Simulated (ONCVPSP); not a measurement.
**How the radius of the p waves shapes an ONCV potential for Cu**

One potential is built and tested. Then the radius of the p waves is changed, to learn what it costs or gains.

Program: ONCVPSP 4.0.1. Reference atom: PBE, scalar-relativistic, spherical and spin-unpolarised. All values are calculated.

## 1. The atom and the settings

The settings as typed:

```json
{"element": "copper (Cu, Z = 29)", "type": "optimised norm-conserving Vanderbilt (ONCV)", "frozen core": "[Ne]", "valence charge": "19", "reference configuration": "3s2 3p6 3d10 4s0.5 4p0.5", "partial waves": "3s+4s: rc 1.25 bohr, ncon 4, nbas 7, qcut 12.7 1/bohr, 2 projectors; 3p+4p: rc 1.00 bohr, ncon 4, nbas 7, qcut 10.2 1/bohr, 3 projectors, debl 0.6 Ha; 3d: rc 1.15 bohr, ncon 3, nbas 8, qcut 15.5 1/bohr, 3 projectors, debl 1 Ha", "local potential": "polynomial inside 0.80 bohr (lpopt 3, dvloc0 -1 Ha)", "core correction": "Teter function, fcfact 5.25, rcfact 1.3"}
```

The nodes and maxima of the atom's own shells, from an earlier all-electron run, set the scale for the radii.

All-electron outer shells of the reference configuration (PBE, scalar-relativistic, ld1.x):

```tsv
shell	level (eV)	outermost node (bohr)	outermost maximum (bohr)
2s	-1063.54	0.07	0.20
2p	-918.05	–	0.16
3s	-115.85	0.29	0.61
3p	-73.30	0.26	0.62
3d	-6.18	–	0.60
4s	-5.42	0.89	2.24
4p	-1.27	0.97	3.47
```

## 2. Generation of the first potential

Input file Cu.dat:

```
# ATOM AND REFERENCE CONFIGURATION
# atsym  z   nc   nv     iexc    psfile
  Cu 29.00    3    5        4      upf
#
#   n    l    f
    1    0    2.00
    2    0    2.00
    2    1    6.00
    3    0    2.00
    3    1    6.00
    3    2   10.00
    4    0    0.50
    4    1    0.50
#
# PSEUDOPOTENTIAL AND OPTIMIZATION
# lmax
    2
#
#   l,   rc,      ep,       ncon, nbas, qcut
    0    1.25    0.00    4    7   12.70
    1    1.00    0.00    4    7   10.20
    2    1.15    0.00    3    8   15.50
#
# LOCAL POTENTIAL
# lloc, lpopt,  rc(5),   dvloc0
    4    3    0.80   -1.00
#
# VANDERBILT-KLEINMAN-BYLANDER PROJECTORs
# l, nproj, debl
    0    2    0.80
    1    3    0.60
    2    3    1.00
#
# MODEL CORE CHARGE
# icmod, fcfact, rcfact
    3    5.25    1.30
#
# LOG DERIVATIVE ANALYSIS
# epsh1, epsh2, depsh
   -6.00    5.00    0.04
#
# OUTPUT GRID
# rlmax, drl
    6.00    0.01
#
# TEST CONFIGURATIONS
# ncnf
    4
# nvcnf
#   n    l    f
    5
    3    0    2.00
    3    1    6.00
    3    2   10.00
    4    0    1.00
    4    1    0.00
#
    5
    3    0    2.00
    3    1    6.00
    3    2   10.00
    4    0    0.00
    4    1    0.00
#
    5
    3    0    2.00
    3    1    6.00
    3    2    9.00
    4    0    0.00
    4    1    0.00
#
    5
    3    0    2.00
    3    1    6.00
    3    2   10.00
    4    0    0.50
    4    1    0.00
#
```

On the command line:

```
$ oncvpsp.x < Cu.dat > Cu.out
```

Output in Cu.out (without the consistency checks and plot data):

```text
ONCVPSP  (Optimized Norm-Conservinng Vanderbilt PSeudopotential)
scalar-relativistic version 4.0.1

#   n    l    f        energy (Ha)
    1    0    2.00    -3.2531653E+02
    2    0    2.00    -3.9084380E+01
    2    1    6.00    -3.3737658E+01
    3    0    2.00    -4.2573495E+00
    3    1    6.00    -2.6936304E+00
    3    2   10.00    -2.2711119E-01
    4    0    0.50    -1.9908346E-01
    4    1    0.50    -4.6691018E-02

Reference configufation results
  iterations    34
  all-electron total energy (Ha)   -1.65477534D+03

Begin loop to  construct optimized pseudo wave functions
and semi-local pseudopoentials for all angular momenta

Calculating optimized projector #   1

 for l=   0

    Fraction of norm inside rc  0.959134
    Optimizing pswf for qcut=  12.69 a_B^-1,  ecut=  80.47 Ha
    Residual kinetic energy error=  3.84D-08 Ha

    Energy error per electron        Cutoff
         Ha          eV             Ha
         0.01000     0.27211       33.76
         0.00100     0.02721       46.28
         0.00010     0.00272       56.27
         0.00001     0.00027       64.42

Calculating optimized projector #   2

 for l=   0

    Fraction of norm inside rc  0.037994
    Optimizing pswf for qcut=  12.69 a_B^-1,  ecut=  80.47 Ha
    Residual kinetic energy error=  8.01D-09 Ha

    Energy error per electron        Cutoff
         Ha          eV             Ha
         0.01000     0.27211       10.32
         0.00100     0.02721       36.76
         0.00010     0.00272       49.58
         0.00001     0.00027       59.65

   Wellstate for l =  1  n =  5
     eigenvalue =   0.5533
     asymptotic potential =   1.0533
     half-point radius =  5.9110

Calculating optimized projector #   1

 for l=   1

    Fraction of norm inside rc  0.815467
    Optimizing pswf for qcut=  10.19 a_B^-1,  ecut=  51.93 Ha
    Residual kinetic energy error=  7.98D-05 Ha

    Energy error per electron        Cutoff
         Ha          eV             Ha
         0.01000     0.27211       35.20
         0.00100     0.02721       43.82
         0.00010     0.00272       51.49
         0.00001     0.00027      102.75

Calculating optimized projector #   2

 for l=   1

    Fraction of norm inside rc  0.007759
    Optimizing pswf for qcut=  10.19 a_B^-1,  ecut=  51.93 Ha
    Residual kinetic energy error=  1.97D-06 Ha

    Energy error per electron        Cutoff
         Ha          eV             Ha
         0.01000     0.27211       17.46
         0.00100     0.02721       29.01
         0.00010     0.00272       38.71
         0.00001     0.00027       46.83

Calculating optimized projector #   3

 for l=   1

    Fraction of norm inside rc  0.018072
    Optimizing pswf for qcut=  10.19 a_B^-1,  ecut=  51.93 Ha
    Residual kinetic energy error=  5.48D-06 Ha

    Energy error per electron        Cutoff
         Ha          eV             Ha
         0.01000     0.27211       22.74
         0.00100     0.02721       33.59
         0.00010     0.00272       42.59
         0.00001     0.00027       50.09

   Wellstate for l =  2  n =  4
     eigenvalue =   0.7729
     asymptotic potential =   1.2729
     half-point radius =  3.5313

   Wellstate for l =  2  n =  5
     eigenvalue =   1.7729
     asymptotic potential =   2.2729
     half-point radius =  3.8150

Calculating optimized projector #   1

 for l=   2

    Fraction of norm inside rc  0.684091
    Optimizing pswf for qcut=  15.51 a_B^-1,  ecut= 120.20 Ha
    Residual kinetic energy error=  6.44D-06 Ha

    Energy error per electron        Cutoff
         Ha          eV             Ha
         0.01000     0.27211       68.96
         0.00100     0.02721       82.82
         0.00010     0.00272       94.27
         0.00001     0.00027      108.23

Calculating optimized projector #   2

 for l=   2

    Fraction of norm inside rc  0.089612
    Optimizing pswf for qcut=  15.51 a_B^-1,  ecut= 120.20 Ha
    Residual kinetic energy error=  1.67D-08 Ha

    Energy error per electron        Cutoff
         Ha          eV             Ha
         0.01000     0.27211       59.86
         0.00100     0.02721       76.00
         0.00010     0.00272       89.35
         0.00001     0.00027       99.70

Calculating optimized projector #   3

 for l=   2

    Fraction of norm inside rc  0.054774
    Optimizing pswf for qcut=  15.51 a_B^-1,  ecut= 120.20 Ha
    Residual kinetic energy error=  3.48D-08 Ha

    Energy error per electron        Cutoff
         Ha          eV             Ha
         0.01000     0.27211       60.62
         0.00100     0.02721       77.36
         0.00010     0.00272       91.04
         0.00001     0.00027      101.61

Construct Vanderbilt / Kleinmman-Bylander projectors

B matrix Hermiticity error, ll=   0
   1   2    4.3265E-04

  Orthonormal projector coefficients  1.5429E+01  2.9692E+00

B matrix Hermiticity error, ll=   1
   1   2    1.4593E-04
   1   3   -2.8451E-04
   2   3    6.8416E-06

  Orthonormal projector coefficients  3.1808E+03  4.3362E+00  8.8702E-01

B matrix Hermiticity error, ll=   2
   1   2    1.1902E-04
   1   3   -2.0268E-04
   2   3    4.4647E-05

  Orthonormal projector coefficients -1.6011E+01 -5.9945E+00 -9.5316E-01

Model core correction analysis
  based on d2Exc/dn_idn_j

d2excae - all-electron derivatives

   -4.332535D-02   -4.008538D-02   -2.768144D-02   -1.668221D-03
   -4.437842D-04
   -4.008556D-02   -3.842797D-02   -2.736275D-02   -2.034792D-03
   -5.136921D-04
   -2.768180D-02   -2.736296D-02   -2.484689D-02   -7.699835D-03
   -2.757459D-03
   -1.668016D-03   -2.034318D-03   -7.698213D-03   -3.598206D-02
   -2.465688D-02
   -4.437766D-04   -5.136381D-04   -2.755094D-03   -2.464377D-02
   -3.385645D-02

d2excps - pseudofunction derivatives with no core correction

   -4.834383D-02   -4.118019D-02   -2.978786D-02   -2.046201D-03
   -4.918814D-04
   -4.118117D-02   -3.913875D-02   -2.994682D-02   -2.120901D-03
   -5.349770D-04
   -2.978849D-02   -2.994699D-02   -2.620514D-02   -7.740164D-03
   -2.785382D-03
   -2.045844D-03   -2.120428D-03   -7.738543D-03   -3.600569D-02
   -2.466012D-02
   -4.918898D-04   -5.349234D-04   -2.783022D-03   -2.464700D-02
   -3.385858D-02

rms 2nd derivative error    1.448797E-03

rmatch, rhocmatch    0.3521   76.4458

Teter function model core charge with specified parameters

d2excps - pseudofunction derivatives with core correction

   -3.951138D-02   -3.796025D-02   -2.881762D-02   -1.569614D-03
   -4.330060D-04
   -3.796026D-02   -3.739809D-02   -2.929089D-02   -1.944378D-03
   -5.027711D-04
   -2.881778D-02   -2.929105D-02   -2.592035D-02   -7.684164D-03
   -2.772650D-03
   -1.569397D-03   -1.943899D-03   -7.682542D-03   -3.598025D-02
   -2.465697D-02
   -4.329949D-04   -5.027162D-04   -2.770290D-03   -2.464385D-02
   -3.385800D-02

rms 2nd derivative error    1.197434E-03

Pseudoatom total energy -195.632556

Diagnostic tests using Vanderbilt-Kleinman-Bylander pseudopotentials
  1 or more projectors used as specified by nproj input data

   l    rcore       rmatch      e in        delta e   norm test  slope test

   0   1.2513936   1.2893886  -4.2573495   0.0000098   1.0002395   1.0002184
   0   1.2513936   1.2893886  -0.1990835   0.0000050   1.0000436   1.0000339

   1   1.0029254   1.0333764  -2.6936304  -0.0000046   1.0002000   1.0002358
   1   1.0029254   1.0333764  -0.0466910   0.0000031   1.0002012   1.0001172
   1   1.0029254   1.0333764   0.5533090   0.0000864   1.0004776   1.0004776

   2   1.1508592   1.1858018  -0.2271112  -0.0000133   1.0001368   1.0001289
   2   1.1508592   1.1858018   0.7728888  -0.0000085   1.0002791   1.0002791
   2   1.1508592   1.1858018   1.7728888   0.0000041   1.0003450   1.0003450

 Testing for bound ghosts
   n   l    E NL Schr. Eq   E Basis Diag.   E Cutoff

   1   0       -4.257340       -4.257333    121.52
   2   0       -0.199078       -0.036721    121.52

   2   1       -2.693635       -2.693310    301.29
   3   1       -0.046688        0.658689    301.29

   3   2       -0.227124       -0.215366    334.53

 Testing for highly-localized positive-energy ghosts
       l    <radius>/rc     E Basis Diag.   E Cutoff

       1        0.314818     3343.318576    301.29  WARNING - GHOST(+)

Test configuration 0

   n   l     f        eae           eps        diff
   1   0  2.0000 -325.31653246
   2   0  2.0000  -39.08438029
   2   1  6.0000  -33.73765802
   3   0  2.0000   -4.25734952   -4.25733974    9.78D-06
   3   1  6.0000   -2.69363044   -2.69363503   -4.59D-06
   3   2 10.0000   -0.22711119   -0.22712449   -1.33D-05
   4   0  0.5000   -0.19908346   -0.19907843    5.03D-06
   4   1  0.5000   -0.04669102   -0.04668788    3.13D-06

    Total energies and differences
      AE_ref= -1.65477534D+03  AE_tst= -1.65477534D+03  dif=  0.00D+00
      PS_ref= -1.95632556D+02  PS_tst= -1.95632556D+02  dif= -9.38D-12
      PSP excitation error=  9.38D-12

Test configuration 1

psatom: WARNING lschvkbb convergence error n,l,iter=   3   2  52
ea(ii),et,emin,emax -1.774625E-01 -1.952087E-01 -1.952087E-01 -1.952087E-01
run_config: WARNING for fully non-local PS atom, stg. 1
 WARNING no output for configuration 2

Test configuration 2

   n   l     f        eae           eps        diff
   1   0  2.0000 -325.59186900
   2   0  2.0000  -39.35290449
   2   1  6.0000  -34.00678728
   3   0  2.0000   -4.53200588   -4.53167685    3.29D-04
   3   1  6.0000   -2.96913099   -2.96883003    3.01D-04
   3   2 10.0000   -0.50194273   -0.50197528   -3.25D-05

    Total energies and differences
      AE_ref= -1.65477534D+03  AE_tst= -1.65454971D+03  dif=  2.26D-01
      PS_ref= -1.95632556D+02  PS_tst= -1.95406965D+02  dif=  2.26D-01
      PSP excitation error=  4.18D-05

Test configuration 3

psatom: WARNING lschvkbb convergence error n,l,iter=   3   1   4
ea(ii),et,emin,emax -5.114848E-02 -5.626333E-02 -5.626333E-02 -5.626333E-02
run_config: WARNING for fully non-local PS atom, stg. 1
 WARNING no output for configuration 4

Test configuration 4

   n   l     f        eae           eps        diff
   1   0  2.0000 -325.42463590
   2   0  2.0000  -39.19106666
   2   1  6.0000  -33.84449351
   3   0  2.0000   -4.36527124   -4.36517072    1.01D-04
   3   1  6.0000   -2.80180085   -2.80173007    7.08D-05
   3   2 10.0000   -0.33555824   -0.33557284   -1.46D-05
   4   0  0.5000   -0.29759291   -0.29756930    2.36D-05

    Total energies and differences
      AE_ref= -1.65477534D+03  AE_tst= -1.65473295D+03  dif=  4.24D-02
      PS_ref= -1.95632556D+02  PS_tst= -1.95590187D+02  dif=  4.24D-02
      PSP excitation error=  2.58D-05
```

Run time: 4 s. Hardware: 1 thread, shared host.

Partial waves on a coarse radial grid (AE all-electron, PS pseudo):

| r (bohr) | 3d AE | 3d PS | 3s AE | 3s PS |
| --- | --- | --- | --- | --- |
| 0.062 | 0.0341 | 0.0060 | 0.0761 | 0.1560 |
| 0.125 | 0.1652 | 0.0462 | -0.6013 | 0.3168 |
| 0.188 | 0.3492 | 0.1424 | -0.6580 | 0.4803 |
| 0.250 | 0.5320 | 0.2935 | -0.2972 | 0.6414 |
| 0.312 | 0.6886 | 0.4826 | 0.1907 | 0.7973 |
| 0.375 | 0.8108 | 0.6828 | 0.6437 | 0.9423 |
| 0.438 | 0.8957 | 0.8584 | 0.9835 | 1.0646 |
| 0.500 | 0.9462 | 0.9832 | 1.1946 | 1.1545 |
| 0.562 | 0.9700 | 1.0514 | 1.2998 | 1.2091 |
| 0.625 | 0.9729 | 1.0671 | 1.3223 | 1.2260 |
| 0.688 | 0.9604 | 1.0431 | 1.2853 | 1.2061 |
| 0.750 | 0.9377 | 0.9976 | 1.2115 | 1.1557 |
| 0.812 | 0.9081 | 0.9444 | 1.1166 | 1.0819 |
| 0.875 | 0.8738 | 0.8917 | 1.0100 | 0.9912 |
| 0.938 | 0.8371 | 0.8440 | 0.9015 | 0.8926 |
| 1.000 | 0.8001 | 0.8019 | 0.7979 | 0.7942 |
| 1.062 | 0.7631 | 0.7633 | 0.7005 | 0.6992 |
| 1.125 | 0.7261 | 0.7260 | 0.6095 | 0.6092 |
| 1.188 | 0.6902 | 0.6901 | 0.5276 | 0.5274 |
| 1.250 | 0.6561 | 0.6560 | 0.4556 | 0.4555 |
| 1.312 | 0.6235 | 0.6234 | 0.3920 | 0.3919 |
| 1.375 | 0.5919 | 0.5918 | 0.3354 | 0.3353 |
| 1.438 | 0.5619 | 0.5618 | 0.2862 | 0.2861 |
| 1.500 | 0.5338 | 0.5337 | 0.2442 | 0.2442 |
| 1.562 | 0.5072 | 0.5072 | 0.2081 | 0.2080 |
| 1.625 | 0.4817 | 0.4816 | 0.1764 | 0.1764 |

Densities times 4π (e/bohr³); a dash where the program caps the true core:

```
r (bohr)  pseudo valence  true core  model core
   0.062            14.8          –       378.6
   0.188           33.28          –       233.3
   0.312           64.88        152       85.67
   0.438           82.77      16.83       15.76
   0.562           71.84      1.783       1.022
   0.688           47.71     0.1771   0.0003056
   0.812           27.94    0.01813    0.005092
   0.938           15.71   0.001805   8.936e-05
   1.062           9.071  0.0001898   0.0001906
   1.188           5.333   1.95e-05   2.167e-05
   1.312           3.262  2.128e-06   1.294e-05
   1.438           2.055  2.384e-07           0
   1.562           1.353          0           0
```

## 3. The configuration tests of the same run

2 tests gave no usable energy difference (3s2 3p6 3d10 4s1 4p0; 3s2 3p6 3d9 4s0 4p0).

Excitation and ionisation energies from 3s2 3p6 3d10 4s0.5 4p0.5, with the error of the potential.

| valence configuration | charge | ΔE all-electron (eV) | error AE − PS (meV) |
| --- | --- | --- | --- |
| 3s2 3p6 3d10 4s0 4p0 | +1 | 6.140 | +1.1 |
| 3s2 3p6 3d10 4s0.5 4p0 | +0.5 | 1.154 | +0.7 |

## 4. Logarithmic derivatives

Taken from the files of the generation run. The phase is arctan(r·R′/R) of the radial function R, unwrapped, with energies in Ha. A pole is an energy at which the radial function vanishes at the test radius. The pseudo phase is shifted by a multiple of π to meet the all-electron one at the reference energy. Levels narrower than the energy grid can be missing from the poles. The last column is the largest difference on the grid between −0.5 and +0.5 Ha.

```tsv
channel	radius (bohr)	reference (Ha)	poles AE	poles PS	window around the reference with phases within 0.05 rad (Ha)	largest difference near zero (rad)
s	1.27	-0.20	-3.72	-3.72	the whole range	0.000
p	1.01	-0.05	-0.53	-0.53	the whole range	0.000
d	1.16	-0.23	1.06	1.06	the whole range	0.000
```

Phases (rad) along the scan:

```
E (Ha)    s AE    s PS    d AE    d PS
 -5.96   1.008   1.008   1.239   1.239
 -5.40   0.711   0.711   1.215   1.215
 -4.84  -0.377  -0.377   1.185   1.185
 -4.28  -1.312  -1.312   1.147   1.147
 -3.72  -1.571  -1.571   1.095   1.095
 -3.16  -1.690  -1.690   1.023   1.023
 -2.60  -1.768  -1.768   0.911   0.911
 -2.04  -1.835  -1.835   0.715   0.715
 -1.48  -1.902  -1.902   0.327   0.327
 -0.92  -1.980  -1.980  -0.371  -0.371
 -0.36  -2.079  -2.079  -0.996  -0.996
  0.20  -2.217  -2.217  -1.323  -1.323
  0.76  -2.427  -2.427  -1.502  -1.502
  1.32  -2.755  -2.755  -1.623  -1.623
  1.88  -3.211  -3.211  -1.720  -1.720
  2.44  -3.662  -3.663  -1.813  -1.813
  3.00  -3.982  -3.983  -1.918  -1.918
  3.56  -4.184  -4.185  -2.051  -2.051
  4.12  -4.314  -4.316  -2.246  -2.246
  4.68  -4.404  -4.405  -2.559  -2.559
```

## 5. Convergence and ghost test

Read off the output, the cutoffs (Ha) at which the residual kinetic energy of the hardest occupied pseudo-wave falls to 1 and 0.1 mHa per electron: 83 Ha and 94 Ha.

The program's own ghost test: no bound ghost flagged; GHOST(+) flagged for p at 90976.3 eV.

Cutoff (Ha) at which the first wave of each channel reaches a given error (Ha per electron):

| error | s | p | d |
| --- | --- | --- | --- |
| 1.0e-02 | 33.8 | 35.2 | 69.0 |
| 3.2e-03 | 40.5 | 39.7 | 76.1 |
| 1.0e-03 | 46.3 | 43.8 | 82.8 |
| 3.2e-04 | 51.5 | 47.5 | 88.7 |
| 1.0e-04 | 56.3 | 51.5 | 94.3 |
| 3.2e-05 | 60.6 | 66.1 | 99.5 |
| 1.0e-05 | 64.4 | 102.8 | 108.2 |

[end of part 1 of 2]
